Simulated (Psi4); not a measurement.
# B2PLYP/def2-SVP (density fitting for correlation) run of CH5FOSi (SMILES CO[SiH2]F)

Aim: the vertical ionisation energy of CH5FOSi at B2PLYP/def2-SVP (density fitting for correlation), from 2 runs. 

The calculation is run with Psi4 1.11.

1 further run of the same task is left out (set aside as unsound or not needed). Runs told in other sessions of the task aren't counted.

### Step 1. The structure to begin with

CH5FOSi has 9 atoms, charge 0, and is taken as a singlet. As SMILES, `CO[SiH2]F`. The shape is that of a PBE0-D4/def2-TZVP optimisation. This is one conformer, not always the lowest.

Bond lengths: C1–O2 1.412 Å, O2–Si3 1.623 Å, Si3–F4 1.598 Å, C1–H5 1.094 Å, C1–H6 1.091 Å, C1–H7 1.096 Å, Si3–H8 1.474 Å, Si3–H9 1.483 Å. Some angles: C1–O2–Si3 125.2°, O2–Si3–F4 111.1°, O2–C1–H5 110.6°, O2–C1–H6 108.3°, O2–C1–H7 111.7°, O2–Si3–H8 106.8°, O2–Si3–H9 110.6°, F4–Si3–H8 108.2°, F4–Si3–H9 105.9°, H5–C1–H6 108.8°.

### Step 2. A single-point energy at B2PLYP/def2-SVP (density fitting for correlation)

The input, ch5fosi.xyz:

```xyz
9
CH5FOSi
C     -0.280200     1.150700    -0.688400
O     -0.743600    -0.064200    -0.138000
Si     0.168900    -1.127700     0.679900
F      1.202000    -1.865200    -0.290100
H      0.189600     0.979000    -1.660800
H     -1.135900     1.813600    -0.823000
H      0.443400     1.643500    -0.029000
H     -0.748200    -2.141700     1.231900
H      0.992400    -0.434200     1.700300
```

The input, run.py:

```python
import numpy as np
from ase.calculators.psi4 import Psi4
from ase.io import read

mol = read('ch5fosi.xyz')
calc = Psi4(atoms=mol, method='b2plyp', basis='def2-SVP', memory='2200MB', num_threads=1, charge=0, multiplicity=1, label='calc', reference='rks')
calc.psi4.set_options({'puream': True, 'e_convergence': 1e-09, 'd_convergence': 1e-08, 'scf_type': 'pk', 'dft_radial_points': 99, 'dft_spherical_points': 590, 'num_frozen_docc': 8})
mol.calc = calc

print(f'energy: {mol.get_potential_energy():.6f} eV')
```

Command:

```
$ python run.py
```

calc.dat:

```text
[...]
  Running in c1 symmetry.
[...]
  Nuclear repulsion =  182.271974550983259
[...]
  Multiplicity = 1
[...]
  Nalpha       = 21
  Nbeta        = 21
[...]
    Number of basis functions: 85
[...]
   @RKS iter   1:  -504.86102621608461   -5.79172e-01   6.41987e-03 DIIS/ADIIS
[...]
   @RKS iter  11:  -504.98260059012517   -2.04636e-12   2.19346e-09 DIIS
[...]
    Orbital Energies [Eh]
    ---------------------
    Doubly Occupied:
       1A    -67.280892     2A    -25.339931     3A    -19.734304
       4A    -10.688025     5A     -5.685835     6A     -3.945373
       7A     -3.943585     8A     -3.941977     9A     -1.323925
      10A     -1.155942    11A     -0.797606    12A     -0.644062
      13A     -0.572594    14A     -0.552542    15A     -0.548963
      16A     -0.522113    17A     -0.517617    18A     -0.476121
      19A     -0.414210    20A     -0.386229    21A     -0.374241
[...]
  @RKS Final Energy:  -504.98260059012517
   => Energetics <=
    Nuclear Repulsion Energy =            182.2719745509832592
    One-Electron Energy =               -1060.5842589373555711
    Two-Electron Energy =                 395.9728607153262487
    DFT Exchange-Correlation Energy =     -22.6431769190791314
    Empirical Dispersion Energy =           0.0000000000000000
    VV10 Nonlocal Energy =                  0.0000000000000000
    Total Energy =                       -504.9826005901251733
[...]
 Multipole Moments:
 ------------------------------------------------------------------------------------
     Multipole            Electronic (a.u.)      Nuclear  (a.u.)        Total (a.u.)
 ------------------------------------------------------------------------------------
 L = 1.  Multiply by 2.5417464519 to convert [e a0] to [Debye]
 Dipole X            :          1.9269204           -1.9439440           -0.0170235
 Dipole Y            :         -5.2778813            5.9446443            0.6667630
 Dipole Z            :         -0.3635726            0.5177225            0.1541499
 Magnitude           :                                                    0.6845619
[...]
```

Standard output:

```text
energy: -13746.677773 eV
```

Wall time 18 s (1 thread of AMD EPYC 7R43 (Zen 3), shared host); peak memory 1.3 GiB.

### Step 3. The doublet cation

The input, ch5fosi.py:

```python
import psi4

psi4.set_memory('2200 MB')
psi4.set_num_threads(1)
psi4.core.set_output_file('psi4.out', False)

m = psi4.geometry("""
1 2
C
O 1 1.411971
Si 2 1.622544 1 125.16231
F 3 1.59753 2 111.11274 1 -70.13521
H 1 1.093506 2 110.64255 3 82.54198
H 1 1.090769 5 108.82825 2 -118.84614
H 1 1.096019 6 108.59726 5 118.27041
H 3 1.47444 4 108.18408 2 116.98007
H 3 1.483344 8 114.16085 2 122.64748
units angstrom
symmetry c1
""")

psi4.set_options({
    'reference': 'uks',
    'puream': True,
    'e_convergence': 1e-09,
    'd_convergence': 1e-08,
    'scf_type': 'pk',
    'dft_radial_points': 99,
    'dft_spherical_points': 590,
    'num_frozen_docc': 8,
    'maxiter': 100,
})

E = psi4.energy('b2plyp/def2-SVP', molecule=m)
print('E =', round(E, 9))
```

Command:

```
$ python ch5fosi.py
```

psi4.out:

```text
[...]
  Running in c1 symmetry.
[...]
  Nuclear repulsion =  182.271963020441149
[...]
  Multiplicity = 2
[...]
  Nalpha       = 21
  Nbeta        = 20
[...]
    Number of basis functions: 85
[...]
   @UKS iter   1:  -504.42277756099236   -1.40924e-01   6.09140e-03 ADIIS/DIIS
[...]
   @UKS iter  25:  -504.57838388105125   -2.21689e-12   4.97086e-09 DIIS
[...]
   @S^2 Observed:                7.589573941E-01
[...]
    Orbital Energies [Eh]
    ---------------------
    Alpha Occupied:
       1A    -67.518148     2A    -25.550487     3A    -20.148684
       4A    -10.954733     5A     -5.927064     6A     -4.187498
       7A     -4.184083     8A     -4.181240     9A     -1.551601
      10A     -1.526896    11A     -1.099597    12A     -0.934270
      13A     -0.906734    14A     -0.857115    15A     -0.815244
      16A     -0.742966    17A     -0.734927    18A     -0.725635
      19A     -0.706819    20A     -0.692592    21A     -0.616020
    Alpha Virtual:
      22A     -0.130209    23A     -0.116816    24A     -0.080243
      25A     -0.053687    26A     -0.044884    27A     -0.023978
[...]
  @UKS Final Energy:  -504.57838388105125
   => Energetics <=
    Nuclear Repulsion Energy =            182.2719630204411487
    One-Electron Energy =               -1049.5312275783949190
    Two-Electron Energy =                 385.1465180175464411
    DFT Exchange-Correlation Energy =     -22.4656373406439087
    Empirical Dispersion Energy =           0.0000000000000000
    VV10 Nonlocal Energy =                  0.0000000000000000
    Total Energy =                       -504.5783838810512520
  UHF NO Occupations:
  HONO-2 :   19  A 1.9992470
  HONO-1 :   20  A 1.9973624
[...]
 Multipole Moments:
 ------------------------------------------------------------------------------------
     Multipole            Electronic (a.u.)      Nuclear  (a.u.)        Total (a.u.)
 ------------------------------------------------------------------------------------
 L = 1.  Multiply by 2.5417464519 to convert [e a0] to [Debye]
 Dipole X            :         -2.5798893            3.6635458            1.0836565
 Dipole Y            :         -1.7852706            2.7726126            0.9873420
 Dipole Z            :          2.7976826           -4.2751384           -1.4774559
 Magnitude           :                                                    2.0813533
[...]
```

The script printed:

```text
E = -504.768246898
```

Wall time 55 s (1 thread of AMD EPYC 7R43 (Zen 3), shared host); peak memory 1.3 GiB.

### Step 4. Results

Level: B2PLYP/def2-SVP (density fitting for correlation), 8 core orbitals frozen.

| quantity | value |
| --- | --- |
| singlet CH5FOSi: total energy | -505.18109 Eh |
| singlet CH5FOSi: HOMO energy (SCF part's orbitals) | -10.18 eV |
| singlet CH5FOSi: LUMO energy (SCF part's orbitals) | 2.66 eV |
| singlet CH5FOSi: HOMO–LUMO gap (SCF part's orbitals) | 12.84 eV |
| doublet cation: total energy | -504.76825 Eh |
| doublet cation: HOMO energy (SCF part's orbitals) (highest over α and β) | -16.53 eV |
| doublet cation: LUMO energy (SCF part's orbitals) (lowest over α and β) | -11.81 eV |
| doublet cation: ⟨S²⟩ | 0.759 |
| vertical ionisation energy (to the doublet cation) | 11.234 eV |

What this shows: The vertical ionisation energy comes to 11.23 eV (259 kcal/mol). −ε(HOMO) before ionisation, 10.18 eV, is 1.05 eV below this ionisation energy.
